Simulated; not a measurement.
# Zr5Se2S8: levels at named points, part 2 of 4

Aim: the gap, band edges and levels at named points of Zr5Se2S8.

DFT PBE+D3(BJ), scalar-relativistic, plane waves, PAW. Earlier steps stand in the parts before.

## (3) A loose first relaxation

input.yaml reads:

```yaml
crystal:
  lattice:
    - [0.0, 0.0, -6.05904117]
    - [5.57467015, -3.21853731, 0.0]
    - [-7.43289353, -6.43707462, 0.0]
  atoms:
    - { symbol: Zr, position: [0.0, 0.4, 0.8] }
    - { symbol: Zr, position: [0.0, 0.8, 0.6] }
    - { symbol: Zr, position: [0.0, 0.2, 0.4] }
    - { symbol: Zr, position: [0.0, 0.6, 0.2] }
    - { symbol: Zr, position: [0.0, 0.0, 0.0] }
    - { symbol: S, position: [0.75, 0.13333333, 0.6] }
    - { symbol: S, position: [0.75, 0.53333333, 0.4] }
    - { symbol: S, position: [0.75, 0.93333333, 0.2] }
    - { symbol: S, position: [0.75, 0.33333333, 0.0] }
    - { symbol: S, position: [0.75, 0.73333333, 0.8] }
    - { symbol: S, position: [0.25, 0.46666667, 0.6] }
    - { symbol: S, position: [0.25, 0.86666667, 0.4] }
    - { symbol: S, position: [0.25, 0.26666667, 0.2] }
    - { symbol: Se, position: [0.25, 0.66666667, 0.0] }
    - { symbol: Se, position: [0.25, 0.06666667, 0.8] }
basis:
  ecutwfc: 420
kpoints:
  mp_grid: { grid: [4, 4, 4] }
hamiltonian:
  xc: pbe
  dispersion: d3bj
scf:
  occupations: { method: gaussian, width: 0.1 }
output:
  forces: true
  stress: true
  eigenvalues: true
relax:
  adjacent_minimum: "off"
  f_tol: 0.05
  max_steps: 80
  cell: { stress_tol: 0.5 }
```

The run is started by

```console
> dft run input.yaml --threads 4 --pin off --max-ram 10240MiB --backend cpu --events-out ev --progress --plain --runs-dir out
```

Output:

```text
Warning: RAYON_NUM_THREADS=4 ignored (pool sized by the plan → 4); use --threads N
Engine: dft, x86_64-unknown-linux-gnu
Pseudopotentials: kind: paw
Pseudopotential: Zr, paw, valence charge 12, recommended cutoff 420 eV (normal), Zr.paw
Pseudopotential: S, paw, valence charge 6, recommended cutoff 420 eV (normal), S.paw
Pseudopotential: Se, paw, valence charge 16, recommended cutoff 420 eV (normal), Se.paw
Functional definition: PBE
  parameter kappa = 0.804
  parameter beta = 0.06672455060314922
  exchange = pbe_x(kappa = kappa, mu = beta*pi^2/3)
  correlation = pbe_c(beta = beta)
Crystal: 15 atoms, lattice volume = 362.377 Å³
Basis set: ecut = 420 eV, 7077 PW (Γ), exchange–correlation on 90×90×144 points (8 copies of the dense FFT grid, shifted against one another)
Bands: 85, of which v1, the nominal top of the filled ones, is band 70 counted from 1 (69 counted from 0)
Symmetry: 2 space group operations
Space group: Cm (ITA 8), of the structure as read, at distance tolerance 7.1e-5 Å
k-points: 24 of 64 (time reversal used)
Non-local potential: Zr, projectors of the file, l = 0: 3, l = 1: 2, l = 2: 2, l = 3: 2
Non-local potential: S, projectors of the file, l = 0: 2, l = 1: 2, l = 2: 2
Non-local potential: Se, projectors of the file, l = 0: 2, l = 1: 2, l = 2: 3, l = 3: 1
PAW form: soft (Blöchl's): semilocal exchange-correlation on the pseudo side does not see the compensation charge
PAW one-centre angular grid: Zr, 590 points (default); XC on 64 Gauss nodes
PAW one-centre angular grid: S, 110 points (default); XC on 64 Gauss nodes
PAW one-centre angular grid: Se, 590 points (default); XC on 64 Gauss nodes
Initial density: superposition of atomic densities (neutral atoms: chi_scale 0, normalization atom), corrected by the library's trained network
Initial wavefunctions: pseudopotential atomic-orbital guess
Functional: x = pbe(κ = 0.804, μ = 0.2195149727645171), c = pbe(β = 0.06672455060314922)
SCF iter   1: F=—  HF=-39101.275564 eV  |F-HF|=—  |Δ(HF+E_count)|=         —  Δρ=1.27e-3  dr2=9.47e-3  ethr=1.77e-3  ⟨swp⟩=5.9  Hψ=7661  notcnv=0
preconditioner: auto → Resta (q_TF=auto, 2.328 Å⁻¹)  ε∞=7.2  [insulator: Δε(μ)=0.741 eV  Ē_g=6.980 eV  σ=0.100 eV  W_gap=1.00  n_scr=88 (ndim 8)  ℏωp=17.4 eV  f_vac=0.026  D(μ)=0.00/eV (n_scr^D=0)  ε∞_Penn≈7.2]
SCF iter   2: F=—  HF=-39101.273168 eV  |F-HF|=—  |Δ(HF+E_count)|=   2.40e-3  Δρ=6.56e-4  dr2=1.84e-3  ethr=6.77e-6  ⟨swp⟩=2.0  Hψ=4025  notcnv=0
SCF iter   3: F=—  HF=-39101.273825 eV  |F-HF|=—  |Δ(HF+E_count)|=   6.57e-4  Δρ=1.82e-4  dr2=1.62e-4  ethr=1.31e-6  ⟨swp⟩=2.0  Hψ=2723  notcnv=0
SCF iter   4: F=—  HF=-39101.273915 eV  |F-HF|=—  |Δ(HF+E_count)|=   9.05e-5  Δρ=6.88e-5  dr2=2.39e-5  ethr=1.16e-7  ⟨swp⟩=2.0  Hψ=3405  notcnv=0
SCF iter   5: F=—  HF=-39101.274169 eV  |F-HF|=—  |Δ(HF+E_count)|=   2.54e-4  Δρ=2.49e-5  dr2=4.40e-6  ethr=1.71e-8  ⟨swp⟩=2.0  Hψ=3405  notcnv=0
SCF iter   6: F=—  HF=-39101.274170 eV  |F-HF|=—  |Δ(HF+E_count)|=   7.60e-7  Δρ=1.06e-5  dr2=6.00e-7  ethr=3.14e-9  ⟨swp⟩=2.0  Hψ=3405  notcnv=0
SCF iter   7: F=-39101.274171 eV  HF=-39101.274171 eV  |F-HF|=1.64e-8  |Δ(HF+E_count)|=   6.09e-7  Δρ=3.63e-6  dr2=8.00e-8  ethr=7.14e-11  ⟨swp⟩=8.6  Hψ=7805  notcnv=0
SCF 1 converged in 7 iterations: F = -39101.274171 eV  dr2 = 8.00e-8
relax step   1: F+E_penalty+E_count = -39101.27417074 eV  Δ(F+E_penalty+E_count) = +0.000e0 eV  max|allowed force component| = 1.070e0 eV/Å  Δτ_max = 0.0000 Å  P = -4.269 GPa  Ω = 362.377 Å³  (7 SCF iters, dr2 threshold 1.00e-7 eV, accepted)
Crystal: 15 atoms, lattice volume = 332.764 Å³
Basis set: ecut = 420 eV, 6511 PW (Γ), exchange–correlation on 90×90×144 points (8 copies of the dense FFT grid, shifted against one another)
Initial density: handed on by an earlier stage of this run
Initial wavefunctions: those handed on with the density
iter 1 solved again at ethr=1.29e-3 eV; its pass at ethr=3.10e-3 eV (dr2=1.81e0 eV) is discarded
SCF iter   1: F=—  HF=-39101.901842 eV  |F-HF|=—  |Δ(HF+E_count)|=         —  Δρ=1.41e-2  dr2=1.82e0  ethr=1.29e-3  ⟨swp⟩=1.0  Hψ=9429  notcnv=0
preconditioner: auto → Resta (q_TF=auto, 2.362 Å⁻¹)  ε∞=7.3  [insulator: Δε(μ)=0.509 eV  Ē_g=7.242 eV  σ=0.100 eV  W_gap=1.00  n_scr=72 (ndim 8)  ℏωp=18.2 eV  f_vac=0.015  D(μ)=0.00/eV (n_scr^D=0)  ε∞_Penn≈7.3]
SCF iter   2: F=—  HF=-39101.560677 eV  |F-HF|=—  |Δ(HF+E_count)|=   3.41e-1  Δρ=5.89e-3  dr2=1.87e-1  ethr=1.29e-3  ⟨swp⟩=2.1  Hψ=3049  notcnv=0
SCF iter   3: F=—  HF=-39101.515147 eV  |F-HF|=—  |Δ(HF+E_count)|=   4.55e-2  Δρ=2.09e-3  dr2=2.94e-2  ethr=1.34e-4  ⟨swp⟩=2.0  Hψ=3029  notcnv=0
SCF iter   4: F=—  HF=-39101.512342 eV  |F-HF|=—  |Δ(HF+E_count)|=   2.81e-3  Δρ=7.38e-4  dr2=3.14e-3  ethr=2.10e-5  ⟨swp⟩=2.0  Hψ=3600  notcnv=0
SCF iter   5: F=—  HF=-39101.513044 eV  |F-HF|=—  |Δ(HF+E_count)|=   7.02e-4  Δρ=2.63e-4  dr2=4.03e-4  ethr=2.24e-6  ⟨swp⟩=2.0  Hψ=3600  notcnv=0
SCF iter   6: F=—  HF=-39101.513243 eV  |F-HF|=—  |Δ(HF+E_count)|=   1.99e-4  Δρ=1.08e-4  dr2=5.75e-5  ethr=2.88e-7  ⟨swp⟩=2.0  Hψ=3600  notcnv=0
SCF iter   7: F=—  HF=-39101.513333 eV  |F-HF|=—  |Δ(HF+E_count)|=   8.92e-5  Δρ=2.85e-5  dr2=3.86e-6  ethr=4.11e-8  ⟨swp⟩=2.0  Hψ=2984  notcnv=0
SCF iter   8: F=-39101.513340 eV  HF=-39101.513339 eV  |F-HF|=6.62e-7  |Δ(HF+E_count)|=   6.78e-6  Δρ=9.52e-6  dr2=5.20e-7  ethr=1.07e-9  ⟨swp⟩=6.3  Hψ=8091  notcnv=0
SCF 2 converged in 8 iterations: F = -39101.513340 eV  dr2 = 5.20e-7
relax step   2: F+E_penalty+E_count = -39101.51334012 eV  Δ(F+E_penalty+E_count) = -2.392e-1 eV  max|allowed force component| = 1.068e0 eV/Å  Δτ_max = 0.1948 Å  P = +4.102 GPa  Ω = 332.764 Å³  energy of the carried Pulay correction = +2.798e-3 eV  (8 SCF iters, dr2 threshold 1.50e-6 eV, accepted)
Crystal: 15 atoms, lattice volume = 331.443 Å³
Basis set: ecut = 420 eV, 6455 PW (Γ), exchange–correlation on 90×90×144 points (8 copies of the dense FFT grid, shifted against one another)
iter 1 solved again at ethr=1.00e-4 eV; its pass at ethr=3.10e-3 eV (dr2=1.40e-1 eV) is discarded
SCF iter   1: F=—  HF=-39101.886099 eV  |F-HF|=—  |Δ(HF+E_count)|=         —  Δρ=4.76e-3  dr2=1.45e-1  ethr=1.00e-4  ⟨swp⟩=1.0  Hψ=9585  notcnv=0
preconditioner: auto → Resta (q_TF=auto, 2.363 Å⁻¹)  ε∞=7.3  [insulator: Δε(μ)=0.430 eV  Ē_g=7.283 eV  σ=0.100 eV  W_gap=1.00  n_scr=72 (ndim 8)  ℏωp=18.2 eV  f_vac=0.009  D(μ)=0.01/eV (n_scr^D=0)  ε∞_Penn≈7.3]
SCF iter   2: F=—  HF=-39101.859959 eV  |F-HF|=—  |Δ(HF+E_count)|=   2.61e-2  Δρ=2.09e-3  dr2=1.69e-2  ethr=1.00e-4  ⟨swp⟩=2.0  Hψ=2562  notcnv=0
SCF iter   3: F=—  HF=-39101.856677 eV  |F-HF|=—  |Δ(HF+E_count)|=   3.28e-3  Δρ=7.94e-4  dr2=2.60e-3  ethr=1.21e-5  ⟨swp⟩=2.0  Hψ=2741  notcnv=0
SCF iter   4: F=—  HF=-39101.856474 eV  |F-HF|=—  |Δ(HF+E_count)|=   2.03e-4  Δρ=1.80e-4  dr2=1.88e-4  ethr=1.85e-6  ⟨swp⟩=2.3  Hψ=3480  notcnv=0
SCF iter   5: F=—  HF=-39101.856641 eV  |F-HF|=—  |Δ(HF+E_count)|=   1.68e-4  Δρ=8.47e-5  dr2=3.45e-5  ethr=1.34e-7  ⟨swp⟩=2.0  Hψ=3600  notcnv=0
SCF iter   6: F=—  HF=-39101.856645 eV  |F-HF|=—  |Δ(HF+E_count)|=   3.31e-6  Δρ=2.80e-5  dr2=3.64e-6  ethr=2.47e-8  ⟨swp⟩=2.0  Hψ=3600  notcnv=0
SCF iter   7: F=-39101.856647 eV  HF=-39101.856647 eV  |F-HF|=8.19e-9  |Δ(HF+E_count)|=   2.82e-6  Δρ=8.49e-6  dr2=4.63e-7  ethr=1.07e-9  ⟨swp⟩=6.2  Hψ=8176  notcnv=0
SCF 3 converged in 7 iterations: F = -39101.856647 eV  dr2 = 4.63e-7
relax step   3: F+E_penalty+E_count = -39101.85664734 eV  Δ(F+E_penalty+E_count) = -3.433e-1 eV  max|allowed force component| = 2.666e-1 eV/Å  Δτ_max = 0.1248 Å  P = -0.492 GPa  Ω = 331.443 Å³  energy of the carried Pulay correction = +2.929e-3 eV  (7 SCF iters, dr2 threshold 1.50e-6 eV, accepted)
[... 11 lines left out ...]
relax step   4: F+E_penalty+E_count = -39101.87979891 eV  Δ(F+E_penalty+E_count) = -2.315e-2 eV  max|allowed force component| = 6.842e-2 eV/Å  Δτ_max = 0.0424 Å  P = +0.192 GPa  Ω = 335.514 Å³  energy of the carried Pulay correction = +2.529e-3 eV  (6 SCF iters, dr2 threshold 1.50e-6 eV, accepted)
[... 10 lines left out ...]
relax step   5: F+E_penalty+E_count = -39101.88116634 eV  Δ(F+E_penalty+E_count) = -1.367e-3 eV  max|allowed force component| = 2.405e-2 eV/Å  Δτ_max = 0.0077 Å  P = -0.001 GPa  Ω = 335.851 Å³  energy of the carried Pulay correction = +2.496e-3 eV  (5 SCF iters, dr2 threshold 2.93e-7 eV, accepted)
Basis set: ecut = 420 eV, 6547 PW (Γ), exchange–correlation on 80×90×144 points (8 copies of the dense FFT grid, shifted against one another)
Initial wavefunctions: pseudopotential atomic-orbital guess (no wavefunctions were taken with the density)
iter 1 solved again at ethr=4.36e-8 eV; its pass at ethr=3.10e-3 eV (dr2=6.10e-5 eV) is discarded
SCF iter   1: F=—  HF=-39101.878688 eV  |F-HF|=—  |Δ(HF+E_count)|=         —  Δρ=6.05e-5  dr2=1.60e-6  ethr=4.36e-8  ⟨swp⟩=3.0  Hψ=13671  notcnv=0
preconditioner: auto → Resta (q_TF=auto, 2.358 Å⁻¹)  ε∞=7.3  [insulator: Δε(μ)=0.532 eV  Ē_g=7.240 eV  σ=0.100 eV  W_gap=1.00  n_scr=72 (ndim 8)  ℏωp=18.1 eV  f_vac=0.014  D(μ)=0.00/eV (n_scr^D=0)  ε∞_Penn≈7.3]
SCF iter   2: F=—  HF=-39101.878982 eV  |F-HF|=—  |Δ(HF+E_count)|=   2.93e-4  Δρ=3.18e-5  dr2=4.63e-7  ethr=1.14e-9  ⟨swp⟩=2.1  Hψ=3722  notcnv=0
SCF iter   3: F=—  HF=-39101.878983 eV  |F-HF|=—  |Δ(HF+E_count)|=   1.24e-6  Δρ=3.28e-6  dr2=2.29e-8  ethr=3.31e-10  ⟨swp⟩=2.0  Hψ=3720  notcnv=0
SCF iter   4: F=-39101.878983 eV  HF=-39101.878983 eV  |F-HF|=3.25e-9  |Δ(HF+E_count)|=   1.44e-8  Δρ=9.74e-7  dr2=4.59e-9  ethr=1.07e-11  ⟨swp⟩=6.0  Hψ=7909  notcnv=0
SCF 6 converged in 4 iterations: F = -39101.878983 eV  dr2 = 4.59e-9
relax step   6: F+E_penalty+E_count = -39101.87898319 eV  Δ(F+E_penalty+E_count) = +2.183e-3 eV  max|allowed force component| = 2.417e-2 eV/Å  Δτ_max = 0.0000 Å  P = -0.003 GPa  Ω = 335.851 Å³  stress off target by 8.30e-3 GPa  SCF on the basis re-selected at this cell (its energy is not comparable with the rows above)  (4 SCF iters)
basis re-selected at this cell: Δ(F+E_penalty+E_count) = +2.183e-3 eV, ΔP = -0.002 GPa vs the last step (what re-selecting the basis moved, of the pressure what is left beyond the Pulay correction that the steps carried, after the strain that the cell walked since its last selection, with what the two solves' SCF thresholds leave and, on support functions, any second-order correction that the steps lacked; it is no measure of the basis error at this ecutwfc). The dense FFT grid was sized anew with the basis: this SCF ran on 40×45×72 points, the steps before it on 45×45×72, so part of this shift can come from that change (see relax.cell in the input reference). This SCF's stress stands 8.30e-3 GPa from its target on what of the cell is left free (relax.cell.stress_tol is 5.00e-1 GPa) and its largest allowed force component is 2.42e-2 eV/Å (relax.f_tol is 5.00e-2 eV/Å): within both
SCF converged after 4 iterations
Free energy (F): -39101.878983 eV
Harris-Foulkes:  -39101.878983 eV  (|F-HF|=3.25e-9)
Internal energy: -39101.878980 eV  (E = F + TS)
E sigma→0 (E₀):  -39101.878982 eV
Entropy (-TS):   -0.000003 eV (-0.000 meV/atom)
Fermi energy:    8.439209 eV
--- Per-component energies (eV) ---
  E_band       = -1493.918145
  E_kinetic    = 2762.036555
  E_local      = -11570.925472  (includes V_loc(G=0)·N_el)
  E_nonlocal   = -575.171100
  E_hartree    = 4873.431719
  E_xc         = -1800.764809
  E_vxc        = -1859.437571  (∫ρ·V_xc dr)
  E_paw        = -23390.779913  (= ΣΔE_a)
  E_vpaw       = 2.713557  (= ΣTr[D̂ρ^β])
  E_aug_tail   = -0.001061  (compensation charges beyond the density's cutoff)
  E_ewald      = -9394.146511
  E_disp       = -5.558390  (pairwise vdW)
  E_smearing   = -0.000003  (= −TS)
  E_closure    = 0.000000  (closes the sum)
  Σ components = -39101.878983   (vs F -39101.878983, Δ=0.00e0)
--- Forces (eV/Å), atoms counted from 1 ---
  atom   1  Zr    -0.00907183     0.00223178     0.00578115
  atom   2  Zr     0.00524360    -0.00156259    -0.00123509
  atom   3  Zr     0.01457679    -0.00841591    -0.02417121
  atom   4  Zr     0.00397504    -0.00375979    -0.00123509
  atom   5  Zr    -0.00646869     0.00674055     0.00578115
  atom   6  S     -0.00493721    -0.00443640     0.00204134
  atom   7  S      0.00376584    -0.00217421     0.00405989
  atom   8  S      0.00137343     0.00649395     0.00204134
  atom   9  S     -0.00200987     0.00044852     0.00099635
  atom  10  S     -0.00139337     0.00151634     0.00099635
  atom  11  S      0.00300128     0.00551983     0.00043057
  atom  12  S     -0.00433697     0.00250395     0.00005891
  atom  13  S     -0.00327967    -0.00535910     0.00043057
  atom  14  Se     0.00043319     0.00125635     0.00203982
  atom  15  Se    -0.00087144    -0.00100333     0.00203982
  max |Σ_I F_I| component: 5.59e-5 eV/Å
--- Stress (GPa, compression-positive) ---
       -0.007204       0.001634       0.001128
        0.001634      -0.005317      -0.000651
        0.001128      -0.000651       0.003064
  P = ⅓ Tr σ = -0.0032 GPa (-0.032 kbar)
--- Band table (eV; the first three rows and the last of 24) ---
  k-point 0: bands = ["-41.0484", "-41.0197", "-41.0148", "-40.9960", "-40.9890", "-38.4352", "-38.4344", "-38.4330", "-38.4326", "-38.4293", "-38.4290", "-38.4261", "-38.4259", "-38.4250", "-38.4247", "-19.2076", "-19.1704", "-19.1516", "-19.1406", "-19.1110", "-19.0703", "-19.0621", "-19.0595", "-19.0525", "-19.0344", "-19.0242", "-19.0172", "-19.0156", "-18.9472", "-18.9449", "-4.9603", "-4.0121", "-3.9917", "-3.7143", "-3.7136", "-3.5760", "-3.5753", "-3.5160", "-3.5153", "-3.3909", "3.3052", "3.8188", "3.8623", "4.4837", "4.4912", "4.6103", "4.6315", "4.7114", "4.7429", "4.8158", "4.8527", "5.1612", "5.2072", "5.3610", "5.3928", "5.4917", "5.5782", "5.5876", "5.6171", "5.7147", "5.8860", "5.9501", "6.0478", "6.4202", "6.4876", "7.0443", "7.0810", "7.9899", "8.0153", "8.1769", "9.4808", "9.4838", "9.7465", "9.7572", "9.9250", "9.9365", "10.1226", "10.5549", "10.5648", "11.0829", "11.0956", "11.2104", "11.2677", "11.4270", "11.4324"]
  k-point 1: bands = ["-41.0483", "-41.0193", "-41.0157", "-40.9958", "-40.9890", "-38.4352", "-38.4344", "-38.4330", "-38.4326", "-38.4293", "-38.4290", "-38.4261", "-38.4259", "-38.4250", "-38.4247", "-19.2193", "-19.1723", "-19.1456", "-19.1284", "-19.1089", "-19.0802", "-19.0654", "-19.0623", "-19.0517", "-19.0326", "-19.0202", "-19.0166", "-18.9906", "-18.9668", "-18.9483", "-4.8817", "-4.3409", "-3.8150", "-3.7326", "-3.6291", "-3.5969", "-3.5430", "-3.5176", "-3.4885", "-3.4095", "3.4131", "3.5606", "4.1467", "4.1763", "4.2380", "4.4531", "4.6246", "4.6864", "4.8346", "4.9361", "5.0354", "5.0630", "5.2303", "5.3242", "5.3902", "5.4852", "5.6815", "5.6968", "5.7208", "5.7824", "5.8953", "6.1188", "6.2703", "6.4539", "6.5791", "6.7194", "7.4235", "7.5203", "7.7640", "8.1570", "9.3141", "9.6257", "9.6663", "9.6995", "10.0027", "10.1676", "10.2182", "10.2857", "10.8292", "11.0297", "11.0584", "11.1670", "11.2183", "11.3566", "11.4628"]
  k-point 2: bands = ["-41.0481", "-41.0184", "-41.0170", "-40.9955", "-40.9889", "-38.4352", "-38.4344", "-38.4330", "-38.4326", "-38.4293", "-38.4290", "-38.4261", "-38.4259", "-38.4250", "-38.4247", "-19.2266", "-19.1684", "-19.1566", "-19.1072", "-19.1068", "-19.1003", "-19.0728", "-19.0531", "-19.0289", "-19.0232", "-19.0191", "-19.0115", "-19.0047", "-18.9759", "-18.9539", "-4.6865", "-4.6319", "-3.8556", "-3.6333", "-3.6330", "-3.5603", "-3.5473", "-3.4782", "-3.4643", "-3.4535", "3.4597", "3.7147", "3.7291", "4.1464", "4.1720", "4.4889", "4.5272", "4.7162", "4.7507", "4.9190", "4.9896", "5.2385", "5.3060", "5.3852", "5.4210", "5.5188", "5.6710", "5.6722", "5.8001", "5.8230", "6.0278", "6.3444", "6.4717", "6.4942", "6.6472", "6.7705", "6.9717", "7.3113", "7.8248", "8.0504", "8.9156", "9.7242", "9.7358", "9.9163", "9.9483", "10.1812", "10.1949", "10.5724", "10.5880", "10.9918", "11.0202", "11.1848", "11.2028", "11.2716", "11.5783"]
  k-point 23: bands = ["-41.0461", "-41.0204", "-41.0147", "-40.9935", "-40.9933", "-38.4348", "-38.4348", "-38.4328", "-38.4328", "-38.4292", "-38.4292", "-38.4260", "-38.4260", "-38.4248", "-38.4248", "-19.2123", "-19.2063", "-19.1255", "-19.1077", "-19.0953", "-19.0855", "-19.0688", "-19.0534", "-19.0333", "-19.0319", "-19.0193", "-19.0142", "-18.9925", "-18.9902", "-18.9754", "-4.0906", "-3.9891", "-3.9770", "-3.9145", "-3.8999", "-3.8609", "-3.8232", "-3.8115", "-3.3924", "-3.3924", "3.4863", "3.5000", "4.0744", "4.0752", "4.1143", "4.3976", "4.4010", "4.4850", "4.5271", "4.7688", "5.2492", "5.2861", "5.4209", "5.5055", "5.5701", "5.7046", "5.7333", "5.9367", "6.0227", "6.0361", "6.3002", "6.3131", "6.8220", "6.9171", "7.0416", "7.0737", "7.1700", "7.1702", "7.2645", "7.2704", "8.8723", "8.8807", "9.2158", "9.7836", "9.7898", "10.1579", "10.2171", "10.6788", "11.1116", "11.1268", "11.2053", "11.4014", "11.4188", "11.4643", "11.4707"]
--- Relaxed structure (5 steps of the walk, 5 accepted, 1 SCFs on fresh bases) ---
  F+E_penalty+E_count = -39101.87898319 eV   max|allowed force component| = 2.417e-2 eV/Å   (the final SCF, on the basis selected at the relaxed cell)
  cell:  # Å, volume = 335.8507 Å³
    - [0.0010700707888680015, -0.0006178056577832481, -5.80670462017616]
    - [5.481533904101488, -3.164765073969645, -0.0013127031194927292]
    - [-7.309703560953493, -6.33124780903533, 0.0006563515597463651]
  atoms:
    - { symbol: Zr, position: [-0.007045381424580621, 0.4004293960775193, 0.7977004149365949] }
    - { symbol: Zr, position: [-0.005508733081702518, 0.7973764357529878, 0.5977558153972168] }
    - { symbol: Zr, position: [-0.002202290715518725, 0.1996302881172722, 0.40000000000000013] }
    - { symbol: Zr, position: [-0.005508733081702518, 0.599620620355771, 0.2022441846027832] }
    - { symbol: Zr, position: [-0.007045381424580621, 0.0027289811409245577, 0.002299585063405327] }
    - { symbol: S, position: [0.7462797649624763, 0.13203776369745218, 0.5994972919150626] }
    - { symbol: S, position: [0.7438040438963266, 0.5307687532463353, 0.4000000000000002] }
    - { symbol: S, position: [0.7462797649624763, 0.9325404717823896, 0.20050270808493753] }
    - { symbol: S, position: [0.7482314615337634, 0.33560218256981966, -0.0007434582680919816] }
    - { symbol: S, position: [0.7482314615337634, 0.736345640837912, 0.8007434582680923] }
    - { symbol: S, position: [0.24715056875326682, 0.46599210996031826, 0.5985807136006561] }
    - { symbol: S, position: [0.24738613519807595, 0.8662303682063033, 0.4000000000000001] }
    - { symbol: S, position: [0.24715056875326682, 0.2674113963596621, 0.20141928639934395] }
    - { symbol: Se, position: [0.2763983750673345, 0.6671042030924742, 0.0009228142896146319] }
    - { symbol: Se, position: [0.2763983750673345, 0.06618138880285937, 0.7990771857103856] }
```

Wall time 3.4 min (4 threads of Intel Xeon at 2.50GHz (Skylake/Cascade Lake), shared host); peak memory 1.4 GiB.

Step by step:

```
step  energy from step 1 (eV/cell)  largest force component (eV/Å)  pressure (GPa)  volume (Å³)
   1                        0.0000                          1.0699           -4.27       362.38
   2                       -0.2392                          1.0676            4.10       332.76
   3                       -0.5825                          0.2666           -0.49       331.44
   4                       -0.6056                          0.0684            0.19       335.51
   5                       -0.6070                          0.0241            0.00       335.85
   6                       -0.6048                          0.0242            0.00       335.85
```

Step 1 is the start. Step 6 repeats the geometry before it on a plane-wave basis chosen anew for that cell, so its energy need not be comparable with the rows above.

Lengths and angles in the start's conventional setting:

|  | before | after | change |
| --- | --- | --- | --- |
| a (Å) | 6.437 | 6.330 | -1.7 % |
| b (Å) | 18.582 | 18.276 | -1.6 % |
| c (Å) | 6.059 | 5.807 | -4.2 % |
| β (°) | 90.00 | 89.98 | 0.0 % |
| volume (Å³/atom) | 24.16 | 22.39 | -7.3 % |
| shortest distance (Å) | 2.626 | 2.546 | -3.1 % |
| space group (0.01 Å) | Cm | Cm | same |

Forces and stress were held to the start's 2 operations: a distortion of lower symmetry was not tested.

(Continued in part 3 of 4.)
